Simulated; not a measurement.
**TaNi3: what a guessed cell relaxes into**

The task: take a trial cell of TaNi3 to zero force and stress.

Computed with an electronic-structure code (DFT PBE, scalar-relativistic, plane waves, PAW, unless a step's input says otherwise).

2 further runs of the same task are left out: 1 that didn't finish, 1 set aside as unsound or not needed.

## Step 1: The structure to begin with

The structure is cubic, space group Im-3m (No. 229). The conventional cell has a = 4.716 Å, b = 4.716 Å, c = 4.716 Å, α = 90.00°, β = 90.00°, γ = 90.00°. Around Ta (site symmetry m-3m) lie 6 Ni at 2.36 Å. Ni (site symmetry 4/mmm) has 2 Ta at 2.36 Å and 4 Ni at 2.36 Å as nearest neighbours.

Coordinates:

```xyz
4
Lattice="-2.3578 2.3578 2.3578 2.3578 -2.3578 2.3578 2.3578 2.3578 -2.3578" Properties=species:S:1:pos:R:3 pbc="T T T"
Ta    0.0000    0.0000    0.0000
Ni    2.3578    0.0000    0.0000
Ni    0.0000    2.3578    0.0000
Ni    0.0000    0.0000    2.3578
```

Recipe of the guess: random cell by space group and Wyckoff sites (Im-3m, No. 229). Lengths come from tabulated atomic sizes and are only a guess.

## Step 2: The guess as it stands, on a coarse mesh

input.yaml reads:

```yaml
crystal:
  lattice:
    - [-2.35780104, 2.35780104, 2.35780104]
    - [2.35780104, -2.35780104, 2.35780104]
    - [2.35780104, 2.35780104, -2.35780104]
  atoms:
    - { symbol: Ta, position: [0.0, 0.0, 0.0] }
    - { symbol: Ni, position: [0.0, 0.5, 0.5], spin: 2.0 }
    - { symbol: Ni, position: [0.5, 0.0, 0.5], spin: 2.0 }
    - { symbol: Ni, position: [0.5, 0.5, 0.0], spin: 2.0 }
basis:
  ecutwfc: 420
kpoints:
  mp_grid: { grid: [6, 6, 6] }
hamiltonian:
  xc: pbe
scf:
  occupations: { method: gaussian, width: 0.1 }
  lower_state_search: "off"
output:
  forces: true
  stress: true
  eigenvalues: true
  populations: true
magnetization:
  spin_polarized: true
```

Launch:

```sh
dft run input.yaml --threads 1 --pin off --max-ram 2560MiB --backend cpu --events-out ev --progress --plain --runs-dir out
```

What it wrote, shortened:

```text
[...]
SCF converged after 17 iterations
Magnetization: 0.0001 μB (33.5001 up, 33.4999 down)
Absolute magnetization: 0.0001 μB (∫|ρ↑−ρ↓|, with the PAW one-centre terms)
Spin contamination: 0.0000 ħ² per cell (⟨S²⟩ above its minimum at these occupations)
Per-site moments (μB) at R_I (Å): [(5.019672260354893e-5, 0.972592929), (1.5050706758857086e-5, 0.972592929), (1.5050706758631618e-5, 0.972592929), (1.5050706758653392e-5, 0.972592929)]
Free energy (F): -27449.338151 eV
[...]
E sigma→0 (E₀):  -27449.319943 eV
Entropy (-TS):   -0.036417 eV (-9.104 meV/atom)
Fermi energy:    17.989215 eV
[...]
--- Forces (eV/Å), atoms counted from 1 ---
  atom   1  Ta    -0.00000000     0.00000000    -0.00000000
  atom   2  Ni    -0.00000000    -0.00000000    -0.00000000
  atom   3  Ni     0.00000000    -0.00000000     0.00000000
  atom   4  Ni     0.00000000     0.00000000     0.00000000
[...]
--- Stress (GPa, compression-positive) ---
       12.885882      -0.000000       0.000000
        0.000000      12.885882       0.000000
       -0.000000      -0.000000      12.885882
  P = ⅓ Tr σ = 12.8859 GPa (128.859 kbar)
--- Band table (eV; the first three rows and the last of 32) ---
[...]
--- Löwdin populations: 4 sites ---
  site symbol       q [e]    m [muB]
     0     Ta     12.9965     0.0001
     1     Ni     17.7653     0.0000
     2     Ni     17.7653     0.0000
     3     Ni     17.7653     0.0000
  spilling = 0.010561 (of n_electrons = 67.000000)
```

Run time: 12 s. Hardware: 1 thread of Intel Xeon at 2.70GHz, shared host; peak memory 0.39 GiB.

Site by site:

```csv
atom,Löwdin electrons
Ta1,13.00
Ni2,17.77
Ni3,17.77
Ni4,17.77
```

The Löwdin counts miss 0.71 of the 67 electrons, which the atomic orbitals do not span, so they are no charges.

From the probe: pressure 12.9 GPa, largest force 0.00 eV/Å, gap on this mesh none (metal). A cheap, loose relaxation comes first.

## Step 3: A loose first relaxation

Changes to input.yaml since step 2:

```diff
@@ -26 +26,6 @@
   spin_polarized: true
+relax:
+  adjacent_minimum: "off"
+  f_tol: 0.04
+  max_steps: 70
+  cell: { stress_tol: 0.4 }
```

Launch:

```sh
dft run input.yaml --threads 1 --pin off --max-ram 2560MiB --backend cpu --events-out ev --progress --plain --runs-dir out
```

What it wrote:

```text
Warning: RAYON_NUM_THREADS=1 ignored (pool sized by the plan → 1); use --threads N
Engine: dft, x86_64-unknown-linux-gnu
Pseudopotentials: kind: paw
Pseudopotential: Ta, paw, valence charge 13, recommended cutoff 420 eV (normal), Ta.paw
Pseudopotential: Ni, paw, valence charge 18, recommended cutoff 420 eV (normal), Ni.paw
Functional definition: PBE
  parameter kappa = 0.804
  parameter beta = 0.06672455060314922
  exchange = pbe_x(kappa = kappa, mu = beta*pi^2/3)
  correlation = pbe_c(beta = beta)
Crystal: 4 atoms, lattice volume = 52.430 Å³
Basis set: ecut = 420 eV, 1055 PW (Γ), exchange–correlation on 60×60×60 points (8 copies of the dense FFT grid, shifted against one another)
Bands: 44, of which v1, the nominal top of the filled ones, is band 34 counted from 1 (33 counted from 0)
Symmetry: 48 space group operations
Space group: Im-3m (ITA 229), of the structure as read, at distance tolerance 3.7e-5 Å
Magnetic group: BNS 229.140 (UNI 1642), of the structure as read, at distance tolerance 3.7e-5 Å
k-points: 16 of 216
Non-local potential: Ta, projectors of the file, l = 0: 3, l = 1: 2, l = 2: 2, l = 3: 1
Non-local potential: Ni, projectors of the file, l = 0: 3, l = 1: 2, l = 2: 3, l = 3: 1
PAW form: soft (Blöchl's): semilocal exchange-correlation on the pseudo side does not see the compensation charge
PAW one-centre angular grid: Ta, 590 points (default); XC on 64 Gauss nodes
PAW one-centre angular grid: Ni, 590 points (default); XC on 64 Gauss nodes
Initial density: superposition of atomic densities (chi_scale 0.1, normalization cell)
Starting moments: Σ|m| = 6 μB on 3 of 4 sites
Initial wavefunctions: pseudopotential atomic-orbital guess
Functional: x = pbe(κ = 0.804, μ = 0.2195149727645171), c = pbe(β = 0.06672455060314922)
SCF iter   1: F=—  HF=-27449.519307 eV  |F-HF|=—  |Δ(HF+E_count)|=         —  Δρ=2.50e-1 (↑1.04e-1 ↓2.50e-1)  dr2=1.62e1  dr2_m=1.43e1  M=0.952 μB ∫|m|=1.447 μB  β_m=0.30  ethr=3.10e-3  ⟨swp⟩=5.9  Hψ=4609  notcnv=0
preconditioner: auto → Resta (q_TF=auto, 2.842 Å⁻¹)  ε∞=13.2  [insulator: Δε(μ)=0.159 eV  Ē_g=8.677 eV  σ=0.100 eV  W_gap=0.65  n_scr=18 (ndim 8)  ℏωp=30.3 eV  f_vac=0.000  D(μ)=1.78/eV (n_scr^D=12)  ε∞_Penn≈13.2]
spin=Collinear: Resta preconditioning applied to the charge; magnetization (m = ρ↑ − ρ↓) channel mixes plain (no charge-response kernel on spin).
SCF iter   2: F=—  HF=-27448.176619 eV  |F-HF|=—  |Δ(HF+E_count)|=    1.34e0  Δρ=1.79e-1 (↑1.79e-1 ↓1.07e-1)  dr2=1.64e0  dr2_m=9.67e0  M=1.749 μB ∫|m|=2.212 μB  β_m=0.30  ethr=3.10e-3  ⟨swp⟩=3.3  Hψ=2783  notcnv=0  defer=132
preconditioner: auto → Kerker (q_TF=auto, 2.842 Å⁻¹)  [metal: Δε(μ)=0.044 eV  Ē_g=7.862 eV  σ=0.100 eV  W_gap=0.25  n_scr=18 (ndim 8)  ℏωp=30.3 eV  f_vac=0.000  D(μ)=2.45/eV (n_scr^D=18)]
spin=Collinear: Kerker preconditioning applied to the charge; magnetization (m = ρ↑ − ρ↓) channel mixes plain (no charge-response kernel on spin).
SCF iter   3: F=—  HF=-27448.460059 eV  |F-HF|=—  |Δ(HF+E_count)|=   2.83e-1  Δρ=1.31e-1 (↑1.10e-1 ↓1.31e-1)  dr2=1.15e0  dr2_m=6.85e0  M=1.485 μB ∫|m|=1.611 μB  β_m=0.30  ethr=2.45e-3  ⟨swp⟩=2.6  Hψ=2317  notcnv=0  defer=119
Mixer restart at iter 3: flushing history
spin-set hold released at iteration 3 (the charge has settled, or the pull on large starting moments outlasts its swing): the magnetisation degrees of freedom join the quasi-Newton model from the next iteration; the mixer history was flushed
SCF iter   4: F=—  HF=-27448.750970 eV  |F-HF|=—  |Δ(HF+E_count)|=   2.91e-1  Δρ=9.40e-2 (↑9.40e-2 ↓8.98e-2)  dr2=2.79e-1  dr2_m=4.00e0  M=1.339 μB ∫|m|=1.449 μB  β_m=0.65  ethr=1.72e-3  ⟨swp⟩=2.0  Hψ=1555  notcnv=0  defer=119
SCF iter   5: F=—  HF=-27450.207113 eV  |F-HF|=—  |Δ(HF+E_count)|=    1.46e0  Δρ=1.10e-1 (↑4.03e-2 ↓1.10e-1)  dr2=8.55e0  dr2_m=6.69e-1  M=0.190 μB ∫|m|=0.349 μB  β_m=0.47  ethr=4.17e-4  ⟨swp⟩=3.1  Hψ=3120  notcnv=0  defer=130
SCF iter   6: F=—  HF=-27449.354725 eV  |F-HF|=—  |Δ(HF+E_count)|=   8.52e-1  Δρ=2.18e-2 (↑2.18e-2 ↓7.91e-3)  dr2=3.71e-1  dr2_m=3.77e-2  M=0.317 μB ∫|m|=0.334 μB  β_m=0.69  ethr=4.17e-4  ⟨swp⟩=3.0  Hψ=3079  notcnv=0  defer=126
SCF iter   7: F=—  HF=-27449.350071 eV  |F-HF|=—  |Δ(HF+E_count)|=   4.65e-3  Δρ=1.27e-2 (↑1.27e-2 ↓7.26e-3)  dr2=1.59e-1  dr2_m=4.58e-3  M=0.130 μB ∫|m|=0.136 μB  β_m=0.68  ethr=4.17e-4  ⟨swp⟩=1.8  Hψ=1694  notcnv=0  defer=130
SCF iter   8: F=—  HF=-27449.337914 eV  |F-HF|=—  |Δ(HF+E_count)|=   1.22e-2  Δρ=1.29e-3 (↑1.29e-3 ↓1.11e-3)  dr2=1.38e-3  dr2_m=1.66e-4  M=0.028 μB ∫|m|=0.034 μB  β_m=0.84  ethr=2.38e-4  ⟨swp⟩=2.1  Hψ=1672  notcnv=0  defer=130
SCF iter   9: F=—  HF=-27449.338133 eV  |F-HF|=—  |Δ(HF+E_count)|=   2.19e-4  Δρ=7.00e-4 (↑1.57e-4 ↓7.00e-4)  dr2=1.68e-4  dr2_m=6.74e-5  M=0.042 μB ∫|m|=0.042 μB  β_m=0.86  ethr=2.05e-6  ⟨swp⟩=2.0  Hψ=1570  notcnv=0  defer=130
SCF iter  10: F=—  HF=-27449.338132 eV  |F-HF|=—  |Δ(HF+E_count)|=   8.90e-7  Δρ=1.70e-4 (↑1.70e-4 ↓1.03e-4)  dr2=9.54e-6  dr2_m=7.53e-6  M=0.034 μB ∫|m|=0.034 μB  β_m=0.93  ethr=2.50e-7  ⟨swp⟩=1.6  Hψ=1629  notcnv=0  defer=130
SCF iter  11: F=—  HF=-27449.338143 eV  |F-HF|=—  |Δ(HF+E_count)|=   1.09e-5  Δρ=8.07e-5 (↑8.07e-5 ↓5.06e-5)  dr2=2.75e-6  dr2_m=1.51e-6  M=0.029 μB ∫|m|=0.029 μB  β_m=0.97  ethr=1.42e-8  ⟨swp⟩=1.7  Hψ=1662  notcnv=0  defer=130
SCF iter  12: F=—  HF=-27449.338146 eV  |F-HF|=—  |Δ(HF+E_count)|=   2.47e-6  Δρ=4.26e-5 (↑4.26e-5 ↓3.66e-5)  dr2=7.55e-7  dr2_m=5.32e-7  M=0.023 μB ∫|m|=0.023 μB  β_m=0.98  ethr=4.10e-9  ⟨swp⟩=2.0  Hψ=1889  notcnv=0  defer=130
SCF iter  13: F=—  HF=-27449.338150 eV  |F-HF|=—  |Δ(HF+E_count)|=   3.93e-6  Δρ=3.98e-5 (↑3.41e-5 ↓3.98e-5)  dr2=1.79e-6  dr2_m=1.87e-7  M=0.013 μB ∫|m|=0.013 μB  β_m=0.99  ethr=1.13e-9  ⟨swp⟩=2.5  Hψ=2304  notcnv=0  defer=130
SCF iter  14: F=—  HF=-27449.338151 eV  |F-HF|=—  |Δ(HF+E_count)|=   1.04e-6  Δρ=1.61e-5 (↑1.54e-5 ↓1.61e-5)  dr2=1.59e-7  dr2_m=6.81e-8  M=0.008 μB ∫|m|=0.008 μB  β_m=0.91  ethr=1.13e-9  ⟨swp⟩=2.0  Hψ=2227  notcnv=0  defer=130
iter 15 did not close the SCF: its close was put off for a magnetic moment that had not settled (scf_convergence_deferred on its scf_iter line)
SCF iter  15: F=-27449.338151 eV  HF=-27449.338151 eV  |F-HF|=3.96e-9  |Δ(HF+E_count)|=   6.03e-7  Δρ=5.79e-6 (↑5.79e-6 ↓2.99e-6)  dr2=1.34e-8  dr2_m=8.00e-9  M=0.003 μB ∫|m|=0.003 μB  β_m=0.93  ethr=1.49e-10  ⟨swp⟩=10.4  Hψ=6606  notcnv=0
iter 16 did not close the SCF: its close was put off for a magnetic moment that had not settled (scf_convergence_deferred on its scf_iter line)
SCF iter  16: F=-27449.338151 eV  HF=-27449.338151 eV  |F-HF|=1.58e-9  |Δ(HF+E_count)|=   7.50e-8  Δρ=1.91e-6 (↑1.91e-6 ↓1.06e-6)  dr2=2.17e-9  dr2_m=6.17e-10  M=0.001 μB ∫|m|=0.001 μB  β_m=0.90  ethr=2.01e-11  ⟨swp⟩=2.1  Hψ=4948  notcnv=0
SCF iter  17: F=-27449.338151 eV  HF=-27449.338151 eV  |F-HF|=5.09e-11  |Δ(HF+E_count)|=   5.80e-9  Δρ=3.93e-7 (↑3.93e-7 ↓1.79e-7)  dr2=1.14e-10  dr2_m=2.39e-11  M=0.000 μB ∫|m|=0.000 μB  ethr=3.24e-12  ⟨swp⟩=2.3  Hψ=4127  notcnv=0
WARN: the starting moments were not kept: the SCF closed with an absolute magnetisation of 1.4e-4 μB, where they sum to 6 μB in size (3 sites). That is at most 0.1 of that sum. Measured as dr2_m measures the in/out step, that magnetisation stands 3.2e-9 eV from none, at or under the dr2_threshold of 1.0e-7 eV: it is no larger than a step whose dr2_m would equal this threshold. The system may hold no moment; this SCF shows only that its start led to no more than that. To try another start: raise the starting moments (crystal.atoms[].spin, magnetization.per_species, magnetization.initial_magnetization, or on a non-collinear deck that types none of these the spinor_matrix: blocks that start its atoms; where the total moment is fixed, keep their sum and leave initial_magnetization as it is; typed ones take the place of any that the run laid by itself, positive ones on a crystal's lanthanoids without a Hubbard term where scf.initial_density.shell_occupations: [] is typed) or, if the notice of its spin-set hold's release reads "site moments contracting" or "site moments show no strong build", lengthen the hold (scf.mixing.spin_hold: { on: { confirm: 4 } }). Each may lead to a state that holds a moment. A second SCF, from the converged charge density, with the starting moments and any scf.initial_density.shell_occupations laid on it anew, would have followed, and was not run: the deck does not ask for one (magnetization.retry_lost_moments is false, the default). To let it run, set magnetization.retry_lost_moments: true and run the deck again, where that key's refused combinations let it; where memory then withholds it, that run's warning says so.
SCF 1 converged in 17 iterations: F = -27449.338151 eV  dr2 = 1.14e-10
relax step   1: F+E_penalty+E_count = -27449.33815131 eV  Δ(F+E_penalty+E_count) = +0.000e0 eV  max|allowed force component| = 3.519e-29 eV/Å  Δτ_max = 0.0000 Å  P = +12.886 GPa  Ω = 52.430 Å³  (17 SCF iters, dr2 threshold 1.00e-7 eV, accepted)
[... 27 lines left out ...]
relax step   2: F+E_penalty+E_count = -27449.46648246 eV  Δ(F+E_penalty+E_count) = -1.283e-1 eV  max|allowed force component| = 3.044e-29 eV/Å  Δτ_max = 0.0000 Å  P = +3.229 GPa  Ω = 55.074 Å³  energy of the carried Pulay correction = -1.141e-3 eV  (13 SCF iters, dr2 threshold 4.00e-7 eV, accepted)
[... 21 lines left out ...]
relax step   3: F+E_penalty+E_count = -27449.47649382 eV  Δ(F+E_penalty+E_count) = -1.001e-2 eV  max|allowed force component| = 2.835e-29 eV/Å  Δτ_max = 0.0000 Å  P = +0.345 GPa  Ω = 56.018 Å³  energy of the carried Pulay correction = -1.536e-3 eV  (12 SCF iters, dr2 threshold 4.00e-7 eV, accepted)
[... 12 lines left out ...]
relax step   4: F+E_penalty+E_count = -27449.47801435 eV  Δ(F+E_penalty+E_count) = -1.521e-3 eV  max|allowed force component| = 1.782e-29 eV/Å  Δτ_max = 0.0000 Å  P = +0.358 GPa  Ω = 56.018 Å³  stress off target by 3.58e-1 GPa  SCF on the basis re-selected at this cell (its energy is not comparable with the rows above)  (6 SCF iters)
basis re-selected at this cell: Δ(F+E_penalty+E_count) = -1.521e-3 eV, ΔP = +0.013 GPa vs the last step (what re-selecting the basis moved, of the pressure what is left beyond the Pulay correction that the steps carried, after the strain that the cell walked since its last selection, with what the two solves' SCF thresholds leave and, on support functions, any second-order correction that the steps lacked; it is no measure of the basis error at this ecutwfc). This SCF's stress stands 3.58e-1 GPa from its target on what of the cell is left free (relax.cell.stress_tol is 4.00e-1 GPa) and its largest allowed force component is 1.78e-29 eV/Å (relax.f_tol is 4.00e-2 eV/Å): within both
SCF converged after 6 iterations
Magnetization: -0.0001 μB (33.4999 up, 33.5001 down)
Absolute magnetization: 0.0001 μB (∫|ρ↑−ρ↓|, with the PAW one-centre terms)
Spin contamination: 0.0000 ħ² per cell (⟨S²⟩ above its minimum at these occupations)
Per-site moments (μB) at R_I (Å): [(-3.959362725747541e-5, 0.9942921018792624), (-1.2527298958209753e-5, 0.9942921018792624), (-1.2527298958459902e-5, 0.9942921018792624), (-1.2527298958125705e-5, 0.9942921018792624)]
Free energy (F): -27449.478014 eV
Harris-Foulkes:  -27449.478014 eV  (|F-HF|=7.13e-10)
Internal energy: -27449.441547 eV  (E = F + TS)
E sigma→0 (E₀):  -27449.459781 eV
Entropy (-TS):   -0.036467 eV (-9.117 meV/atom)
Fermi energy:    16.559792 eV
--- Per-component energies (eV) ---
  E_band       = -1089.230772
  E_kinetic    = 1214.940302
  E_local      = -12467.115187  (includes V_loc(G=0)·N_el)
  E_nonlocal   = 1925.980402
  E_hartree    = 5232.425899
  E_xc         = -471.124048
  E_vxc        = -529.764492  (∫ρ·V_xc dr)
  E_paw        = -13290.638827  (= ΣΔE_a)
  E_vpaw       = -1698.128659  (= ΣTr[D̂ρ^β])
  E_aug_tail   = 0.001913  (compensation charges beyond the density's cutoff)
  E_ewald      = -9593.912000
  E_smearing   = -0.036467  (= −TS)
  E_closure    = -0.000000  (closes the sum)
  Σ components = -27449.478014   (vs F -27449.478014, Δ=0.00e0)
--- Forces (eV/Å), atoms counted from 1 ---
  atom   1  Ta     0.00000000    -0.00000000     0.00000000
  atom   2  Ni     0.00000000    -0.00000000    -0.00000000
  atom   3  Ni     0.00000000     0.00000000    -0.00000000
  atom   4  Ni     0.00000000    -0.00000000    -0.00000000
  max |Σ_I F_I| component: 1.13e-28 eV/Å
--- Stress (GPa, compression-positive) ---
        0.357972      -0.000000       0.000000
       -0.000000       0.357972      -0.000000
       -0.000000       0.000000       0.357972
  P = ⅓ Tr σ = 0.3580 GPa (3.580 kbar)
--- Band table (eV; the first three rows and the last of 32) ---
  k-point 0 ↑: bands = ["-86.7292", "-86.7036", "-86.7036", "-51.8585", "-47.4150", "-47.4150", "-47.4150", "-47.0504", "-47.0504", "-47.0504", "-46.8899", "-46.8899", "-46.8899", "-18.3714", "-18.3714", "-18.3714", "8.2147", "12.0093", "12.0093", "12.0093", "12.6422", "12.6422", "13.6337", "13.8319", "13.8319", "15.1149", "15.1149", "15.1149", "15.7823", "15.7823", "15.7823", "16.8448", "18.7291", "18.7291", "18.7291", "19.2751", "19.2751", "20.3516", "20.3516", "20.3516", "22.6547", "22.6547", "22.6547", "28.7706"]
[... 3 lines left out ...]
--- Relaxed structure (3 steps of the walk, 3 accepted, 1 SCFs on fresh bases) ---
  F+E_penalty+E_count = -27449.47801435 eV   max|allowed force component| = 1.782e-29 eV/Å   (the final SCF, on the basis selected at the relaxed cell)
  cell:  # Å, volume = 56.0183 Å³
    - [-2.4104050954648786, 2.4104050954648786, 2.4104050954648786]
    - [2.4104050954648786, -2.4104050954648786, 2.4104050954648786]
    - [2.4104050954648786, 2.4104050954648786, -2.4104050954648786]
  atoms:
    - { symbol: Ta, position: [-1.9144525897569092e-35, 4.892489951589654e-35, 2.807863798299054e-35] }
    - { symbol: Ni, position: [8.431269328562419e-35, 0.5, 0.5] }
    - { symbol: Ni, position: [0.5, 1.0685367393474158e-34, 0.5] }
    - { symbol: Ni, position: [0.5, 0.5, 1.7319892850375477e-34] }
--- Löwdin populations: 4 sites ---
  site symbol       q [e]    m [muB]
     0     Ta     12.9739    -0.0001
     1     Ni     17.7717    -0.0000
     2     Ni     17.7717    -0.0000
     3     Ni     17.7717    -0.0000
  spilling = 0.010613 (of n_electrons = 67.000000)
```

It took 37 s on 1 thread of Intel Xeon at 2.70GHz, shared host; peak memory 0.41 GiB.

Relaxation path:

```csv
step,energy from step 1 (eV/cell),largest force component (eV/Å),pressure (GPa),volume (Å³)
1,0.0000,0.0000,12.89,52.43
2,-0.1283,0.0000,3.23,55.07
3,-0.1383,0.0000,0.34,56.02
4,-0.1399,0.0000,0.36,56.02
```

Step 1 is the start. Step 4 repeats the geometry before it on a plane-wave basis chosen anew for that cell, so its energy need not be comparable with the rows above.

Lengths and angles in the start's conventional setting:

|  | before | after | change |
| --- | --- | --- | --- |
| a (Å) | 4.716 | 4.821 | +2.2 % |
| b (Å) | 4.716 | 4.821 | +2.2 % |
| c (Å) | 4.716 | 4.821 | +2.2 % |
| volume (Å³/atom) | 13.11 | 14.00 | +6.8 % |
| shortest distance (Å) | 2.358 | 2.410 | +2.2 % |
| space group (0.01 Å) | Im-3m | Im-3m | same |

Forces and stress were held to the start's 48 operations: a distortion of lower symmetry was not tested.

Per atom:

```csv
atom,Löwdin electrons
Ta1,12.97
Ni2,17.77
Ni3,17.77
Ni4,17.77
```

The Löwdin counts miss 0.71 of the 67 electrons, which the atomic orbitals do not span, so they are no charges.

[end of part 1 of 2]
